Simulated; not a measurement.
# NaNiO2: magnetic states

Method: DFT PBE+U, scalar-relativistic, plane waves, PAW.

### Step 1. The structure to begin with

It takes space group C2/m (No. 12, monoclinic). The conventional cell has a = 5.309 Å, b = 2.841 Å, c = 5.567 Å, α = 90.00°, β = 110.45°, γ = 90.00°. Around Na (site symmetry 2/m) lie 6 O at 2.28 to 2.33 Å. Around Ni (site symmetry 2/m) lie 6 O at 1.94 to 2.16 Å. O (site symmetry m) has 3 Ni at 1.94 to 2.16 Å and 3 Na at 2.28 to 2.33 Å as nearest neighbours.

The atoms stand a little off the sites of a more symmetric structure (R-3m at a tolerance of 0.3 Å), so results at this geometry aren't those of that ideal crystal.

As a file:

```cif
data_structure
_symmetry_space_group_name_H-M 'P 1'
_symmetry_Int_Tables_number 1
_cell_length_a 3.0106
_cell_length_b 3.0106
_cell_length_c 5.5670
_cell_angle_alpha 107.941
_cell_angle_beta 107.941
_cell_angle_gamma 56.313
_cell_volume 39.34
loop_
_atom_site_label
_atom_site_type_symbol
_atom_site_fract_x
_atom_site_fract_y
_atom_site_fract_z
_atom_site_occupancy
Na1 Na 0.50000 0.50000 0.50000 1
Ni1 Ni 0.00000 0.00000 0.00000 1
O1 O 0.27800 0.27800 0.79500 1
O2 O 0.72200 0.72200 0.20500 1
```

The structure comes from the Crystallography Open Database.

### Step 2. Relaxing the atoms: NaNiO2, moments +

Contents of input.yaml:

```yaml
crystal:
  lattice:
    - [2.65435, -1.42065, 0.0]
    - [2.65435, 1.42065, 0.0]
    - [-1.9450532801, 0.0, 5.2161534427]
  atoms:
    - { symbol: Na, position: [0.5, 0.5, 0.5] }
    - { symbol: Ni, position: [0.0, 0.0, 0.0], spin: 1.0 }
    - { symbol: O, position: [0.278, 0.278, 0.795] }
    - { symbol: O, position: [0.722, 0.722, 0.205] }
magnetization:
  spin_polarized: true
scf:
  occupations: { method: gaussian, width: 0.02 }
output:
  forces: true
  stress: true
  populations: true
  write_density: true
  write_potential: true
  elf: true
  volumetric_format: npy
hamiltonian:
  hubbard: { sites: [{ species: Ni, l: d, u_eff: 3.0 }] }
  xc: pbe
relax:
  f_tol: 0.003
kpoints:
  mp_grid: { grid: [12, 12, 6] }
```

Started as:

```sh
$ dft run input.yaml --threads 2 --pin off --max-ram 6144MiB --backend cpu --events-out ev --progress --plain --runs-dir out
```

What time and memory should one allow on 2 threads of Intel Xeon 6975P-C (Granite Rapids), shared host?

About 55 s, with a peak of 0.86 GiB.
